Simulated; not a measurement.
# PrH2Ir: from a guess to a relaxed structure, part 3 of 3

Where does this trial cell of PrH2Ir go when cell and atoms are let free?

DFT PBE, scalar-relativistic, plane waves, PAW; 4f electrons in the core of a trivalent norm-conserving potential. Earlier steps stand in the parts before.

**6. Changed: mixing.algorithm broyden, mixing.beta 0.9, mixing.ndim 16, n_extra_bands 2, ecutwfc left out**

input.yaml

```yaml
crystal:
  lattice:
    - [3.8251244211, 0.0, 0.0]
    - [-1.9125622105, 3.3126549213, 0.0]
    - [0.0, 0.0, 5.6743101921]
  atoms:
    - { symbol: Pr, position: [0.0, 0.0, 0.5] }
    - { symbol: H, position: [0.3333333333, 0.6666666667, 0.5] }
    - { symbol: H, position: [0.6666666667, 0.3333333333, 0.5] }
    - { symbol: Ir, position: [0.0, 0.0, 0.0], spin: 1.01 }
kpoints:
  mp_grid: { grid: [12, 12, 8] }
hamiltonian:
  xc: pbe
  pseudopotentials:
    kind: paw
    paw: { Pr: "pseudopotentials/pbe/nc/lanthanide_3plus/Pr.nc.paw" }
scf:
  occupations: { method: gaussian, width: 0.1 }
  mixing: { algorithm: broyden, beta: 0.9, ndim: 16 }
  n_extra_bands: 2
output:
  forces: true
  eigenvalues: true
  stress: true
magnetization:
  spin_polarized: true
```

Launch:

```sh
dft run input.yaml --threads 1 --pin off --max-ram 2560MiB --backend cpu --events-out ev --progress --plain --runs-dir out
```

The program printed:

```text
Warning: the band count 17 (scf.n_extra_bands) hosts the net moment |M| = 1.0100 μB (N_el = 30) but caps the reachable moment at 2·n_bands − N_el = 4.0000 μB, below the 20 bands that the automatic rule leaves for it — a moment growing past the seed, or the majority channel's smearing tail, pins there with fewer empty majority states than that count leaves; raise or omit scf.n_extra_bands unless the cap is intended
Warning: RAYON_NUM_THREADS=1 ignored (pool sized by the plan → 1); use --threads N
Pr: read from a norm-conserving record beside PAW files; such a site has no one-centre terms, and under a hybrid no exact exchange with its core (scaled_semilocal), whatever hamiltonian.pseudopotentials.frozen_core_exchange says
scf.n_extra_bands = 2 over 15 filled bands (N_el = 30.0): the run solves 17 bands
Engine: dft, aarch64-unknown-linux-gnu
Pseudopotentials: kind: paw
Pseudopotential: Pr, nc, valence charge 11, recommended cutoff 653.07327 eV (normal), <dir>
Pseudopotential: H, paw, valence charge 1, recommended cutoff 420 eV (normal), H.paw
Pseudopotential: Ir, paw, valence charge 17, recommended cutoff 420 eV (normal), Ir.paw
Functional definition: PBE
  parameter kappa = 0.804
  parameter beta = 0.06672455060314922
  exchange = pbe_x(kappa = kappa, mu = beta*pi^2/3)
  correlation = pbe_c(beta = beta)
Crystal: 4 atoms, lattice volume = 71.901 Å³
Basis set: ecut = 653.07327 eV, 2681 PW (Γ), exchange–correlation on 64×64×96 points (8 copies of the dense FFT grid, shifted against one another)
Bands: 17, of which v1, the nominal top of the filled ones, is band 15 counted from 1 (14 counted from 0)
Symmetry: 24 space group operations
Space group: P6/mmm (ITA 191), of the structure as read, at distance tolerance 4.2e-5 Å
Magnetic group: BNS 191.233 (UNI 1463), of the structure as read, at distance tolerance 4.2e-5 Å
k-points: 95 of 1152
Non-local potential: Pr, projectors of the file, l = 0: 2, l = 1: 2, l = 2: 2, l = 3: 1
Non-local potential: H, projectors of the file, l = 0: 2, l = 1: 1
Non-local potential: Ir, projectors of the file, l = 0: 3, l = 1: 2, l = 2: 2, l = 3: 1
PAW form: soft (Blöchl's): semilocal exchange-correlation on the pseudo side does not see the compensation charge
PAW one-centre angular grid: H, 110 points (default); XC on 64 Gauss nodes
PAW one-centre angular grid: Ir, 590 points (default); XC on 64 Gauss nodes
Initial density: superposition of atomic densities (chi_scale 0.1, normalization cell, long waves kept (reshape's long-wave potential 0.01 eV rms))
Starting moments: Σ|m| = 1.01 μB on 1 of 4 sites
Initial wavefunctions: pseudopotential atomic-orbital guess
Functional: x = pbe(κ = 0.804, μ = 0.2195149727645171), c = pbe(β = 0.06672455060314922)
SCF iter   1: F=—  HF=-12970.374025 eV  |F-HF|=—  |Δ(HF+E_count)|=         —  Δρ=4.91e-2 (↑4.91e-2 ↓4.88e-2)  dr2=1.83e1  dr2_m=5.47e-2  M=0.755 μB ∫|m|=0.985 μB  β_m=1.00  ethr=3.10e-3  ⟨swp⟩=5.1  Hψ=13380  notcnv=0
Mixer restart at iter 1: flushing history
preconditioner: auto → Kerker (q_TF=auto, 2.358 Å⁻¹)  [metal: Δε(μ)=0.001 eV  Ē_g=8.631 eV  σ=0.100 eV  W_gap=0.01  n_scr=22 (ndim 16)  ℏωp=19.6 eV  f_vac=0.000  D(μ)=3.01/eV (n_scr^D=22)]
spin=Collinear: Kerker preconditioning applied to the charge; magnetization (m = ρ↑ − ρ↓) channel mixes plain (no charge-response kernel on spin).
SCF iter   2: F=—  HF=-12965.711743 eV  |F-HF|=—  |Δ(HF+E_count)|=    4.66e0  Δρ=2.56e-2 (↑2.56e-2 ↓2.07e-2)  dr2=2.79e0  dr2_m=1.29e-1  M=1.318 μB ∫|m|=1.486 μB  β_m=0.95  ethr=3.10e-3  ⟨swp⟩=3.0  Hψ=9088  notcnv=0  κ⁻¹=1.0e0(r=1)
SCF iter   3: F=—  HF=-12966.183156 eV  |F-HF|=—  |Δ(HF+E_count)|=   4.71e-1  Δρ=8.58e-3 (↑8.29e-3 ↓8.58e-3)  dr2=5.29e-1  dr2_m=2.71e-3  M=1.367 μB ∫|m|=1.531 μB  β_m=1.00  ethr=3.10e-3  ⟨swp⟩=2.2  Hψ=7625  notcnv=0  κ⁻¹=9.0e-2(r=2)
SCF iter   4: F=—  HF=-12966.776552 eV  |F-HF|=—  |Δ(HF+E_count)|=   5.93e-1  Δρ=1.00e-2 (↑4.46e-3 ↓1.00e-2)  dr2=1.07e-1  dr2_m=2.34e-2  M=1.124 μB ∫|m|=1.290 μB  β_m=1.00  ethr=1.76e-3  ⟨swp⟩=2.1  Hψ=6202  notcnv=0  κ⁻¹=6.3e-3(r=3)
SCF iter   5: F=—  HF=-12966.916927 eV  |F-HF|=—  |Δ(HF+E_count)|=   1.40e-1  Δρ=1.93e-3 (↑1.68e-3 ↓1.93e-3)  dr2=1.43e-2  dr2_m=1.90e-4  M=0.972 μB ∫|m|=1.095 μB  β_m=1.00  ethr=3.57e-4  ⟨swp⟩=2.0  Hψ=4944  notcnv=0  κ⁻¹=2.1e-3(r=4)
SCF iter   6: F=—  HF=-12966.927064 eV  |F-HF|=—  |Δ(HF+E_count)|=   1.01e-2  Δρ=9.18e-4 (↑5.60e-4 ↓9.18e-4)  dr2=1.58e-3  dr2_m=1.02e-4  M=0.929 μB ∫|m|=1.034 μB  β_m=1.00  ethr=4.76e-5  ⟨swp⟩=2.0  Hψ=5906  notcnv=0  κ⁻¹=3.0e-4(r=5)
SCF iter   7: F=—  HF=-12966.927062 eV  |F-HF|=—  |Δ(HF+E_count)|=   2.26e-6  Δρ=2.40e-4 (↑2.40e-4 ↓2.39e-4)  dr2=2.06e-4  dr2_m=6.72e-6  M=0.912 μB ∫|m|=1.011 μB  β_m=1.00  ethr=5.28e-6  ⟨swp⟩=2.2  Hψ=4829  notcnv=0  κ⁻¹=2.1e-5(r=6)
SCF iter   8: F=—  HF=-12966.927328 eV  |F-HF|=—  |Δ(HF+E_count)|=   2.66e-4  Δρ=1.24e-4 (↑8.76e-5 ↓1.24e-4)  dr2=4.76e-5  dr2_m=3.93e-7  M=0.913 μB ∫|m|=1.011 μB  β_m=1.00  ethr=6.86e-7  ⟨swp⟩=2.0  Hψ=4368  notcnv=0  κ⁻¹=2.4e-6(r=7)
SCF iter   9: F=—  HF=-12966.927482 eV  |F-HF|=—  |Δ(HF+E_count)|=   1.54e-4  Δρ=6.27e-5 (↑4.50e-5 ↓6.27e-5)  dr2=1.60e-6  dr2_m=1.67e-6  M=0.918 μB ∫|m|=1.017 μB  β_m=1.00  ethr=1.59e-7  ⟨swp⟩=2.0  Hψ=5879  notcnv=0  κ⁻¹=1.8e-7(r=8)
SCF iter  10: F=—  HF=-12966.927487 eV  |F-HF|=—  |Δ(HF+E_count)|=   5.52e-6  Δρ=1.82e-5 (↑1.36e-5 ↓1.82e-5)  dr2=7.79e-8  dr2_m=1.48e-7  M=0.920 μB ∫|m|=1.019 μB  β_m=1.00  ethr=5.32e-9  ⟨swp⟩=2.5  Hψ=6602  notcnv=0  κ⁻¹=2.4e-8(r=9)
SCF iter  11: F=—  HF=-12966.927487 eV  |F-HF|=—  |Δ(HF+E_count)|=   1.88e-7  Δρ=2.45e-6 (↑1.60e-6 ↓2.45e-6)  dr2=6.03e-9  dr2_m=1.07e-9  M=0.920 μB ∫|m|=1.020 μB  β_m=1.00  ethr=2.60e-10  ⟨swp⟩=2.1  Hψ=6033  notcnv=0  κ⁻¹=1.2e-9(r=10)
SCF iter  12: F=-12966.927487 eV  HF=-12966.927487 eV  |F-HF|=1.28e-8  |Δ(HF+E_count)|=   1.16e-8  Δρ=1.83e-6 (↑1.35e-6 ↓1.83e-6)  dr2=1.50e-8  dr2_m=4.33e-11  M=0.921 μB ∫|m|=1.020 μB  ethr=2.01e-11  ⟨swp⟩=2.0  Hψ=10365  notcnv=0
SCF 1 converged in 12 iterations: F = -12966.927487 eV  dr2 = 1.50e-8
the search or the solves at the SCF's close seem to have found levels that the self-consistency loop had missed (the run counts 4). By its estimate they hold under 1e-12 electrons; where the run keeps them, the occupations were computed again with them
this state was not tested for a lower state beside it, because the mixer in use, unlike msr1, does not test its closes by its own steps (another_mixer; see scf.mixing.algorithm and scf.lower_state_search)
SCF converged after 12 iterations
Magnetization: 0.9206 μB (15.4603 up, 14.5397 down)
Absolute magnetization: 1.0203 μB (∫|ρ↑−ρ↓|, with the PAW one-centre terms)
Spin contamination: 0.0169 ħ² per cell (⟨S²⟩ above its minimum at these occupations)
Per-site moments (μB) at R_I (Å): [(-0.0020249323359619927, 0.910980103358716), (0.012643427841559212, 0.910980103358716), (0.012643427841559224, 0.910980103358716), (0.8575335326760704, 1.1703264771206252)]
Free energy (F): -12966.927487 eV
Harris-Foulkes:  -12966.927487 eV  (|F-HF|=1.28e-8)
Internal energy: -12966.915265 eV  (E = F + TS)
E sigma→0 (E₀):  -12966.921376 eV
Entropy (-TS):   -0.012222 eV (-3.056 meV/atom)
Fermi energy:    8.068450 eV
--- Per-component energies (eV) ---
  E_band       = -410.087415
  E_kinetic    = 884.958120
  E_local      = -2666.381756  (includes V_loc(G=0)·N_el)
  E_nonlocal   = 142.482287
  E_hartree    = 978.595285
  E_xc         = -516.204010
  E_vxc        = -493.265691  (∫ρ·V_xc dr)
  E_paw        = -9225.701450  (= ΣΔE_a)
  E_vpaw       = -235.077047  (= ΣTr[D̂ρ^β])
  E_aug_tail   = -0.000054  (compensation charges beyond the density's cutoff)
  E_ewald      = -2564.663689
  E_smearing   = -0.012222  (= −TS)
  E_closure    = 0.000000  (closes the sum)
  Σ components = -12966.927487   (vs F -12966.927487, Δ=0.00e0)
--- Forces (eV/Å), atoms counted from 1 ---
  atom   1  Pr    -0.00000000    -0.00000000     0.00000000
  atom   2  H     -0.00000000     0.00000000     0.00000000
  atom   3  H      0.00000000    -0.00000000     0.00000000
  atom   4  Ir     0.00000000    -0.00000000     0.00000000
  max |Σ_I F_I| component: 4.34e-19 eV/Å
--- Stress (GPa, compression-positive) ---
       -0.047730       0.000000       0.000000
        0.000000      -0.047730       0.000000
        0.000000       0.000000      -0.035681
  P = ⅓ Tr σ = -0.0437 GPa (-0.437 kbar)
--- Band table (eV; the first three rows and the last of 190) ---
  k-point 0 ↑: bands = ["-82.5643", "-39.6619", "-39.6619", "-39.3043", "-26.4328", "-8.6476", "-8.0378", "-8.0378", "2.8789", "5.0029", "6.2472", "7.0317", "7.0317", "7.2934", "7.2934", "9.3572", "11.0707"]
  k-point 1 ↑: bands = ["-82.5643", "-39.6619", "-39.6619", "-39.3045", "-26.4314", "-8.6695", "-8.0384", "-8.0384", "2.9097", "5.1039", "6.2853", "7.0357", "7.0357", "7.3368", "7.3368", "9.3588", "11.0577"]
  k-point 2 ↑: bands = ["-82.5643", "-39.6619", "-39.6619", "-39.3048", "-26.4282", "-8.7216", "-8.0400", "-8.0400", "2.9843", "5.2517", "6.5612", "7.0452", "7.0452", "7.4468", "7.4468", "9.3626", "10.9036"]
  k-point 94 ↓: bands = ["-82.1273", "-39.0070", "-39.0070", "-38.9664", "-26.3431", "-8.6978", "-8.6796", "-8.6796", "6.2215", "6.2215", "7.6425", "7.6425", "7.6646", "7.6646", "8.2647", "9.9520", "10.0598"]
```

Run time: 37 s. Hardware: 1 thread of Arm Neoverse V1, shared host; peak memory 0.61 GiB.

| run | ending | energy change | pressure (GPa) | gap (eV) | abs. moment (μB) | force (eV/Å) | cycles | time |
| --- | --- | --- | --- | --- | --- | --- | --- | --- |
| step 5 | converged | 0 | 0.0 | 0.00 | 1.02 | 0.00 | - | 2.5 min |
| variant | converged | 0.0 meV/atom | 0.0 | 0.00 | 1.02 | 0.00 | 12 | 37 s |

Changing the mixing, band count and cutoff hardly moves the energy: 0.0 meV/atom.

**7. Summary of results**

What follows sums up all 3 parts. Changes of volume or cell count from the first structure of part 1.

```
                                                              quantity                                                                       value
                                symmetry at the end (tolerance 0.05 Å)                                                space group P6/mmm (No. 191)
                                                     conventional cell  a = 3.825 Å, b = 3.825 Å, c = 5.674 Å, α = 90.00°, β = 90.00°, γ = 120.00°
                                                                volume                                                               17.98 Å³/atom
energy over the elements (uncorrected; H, N, O, F and Cl as molecules)                                                               +0.67 eV/atom
                                                       gap on the mesh                                                                none (metal)
                                                          total moment                                                                0.92 μB/cell
```

What this shows: The space group P6/mmm (No. 191) is kept, and the volume per atom grows by 18.0 % from the first guess. With a positive formation energy it can't be a ground state. No finished test with a distortion of lower symmetry is shown, so the end may be a saddle point. The runs treat Ir, Pr without spin-orbit coupling. The lanthanide's 4f electrons sit in the core of its potential, so it is trivalent by construction and shows no f bands or moments. Other magnetic orders were not searched.

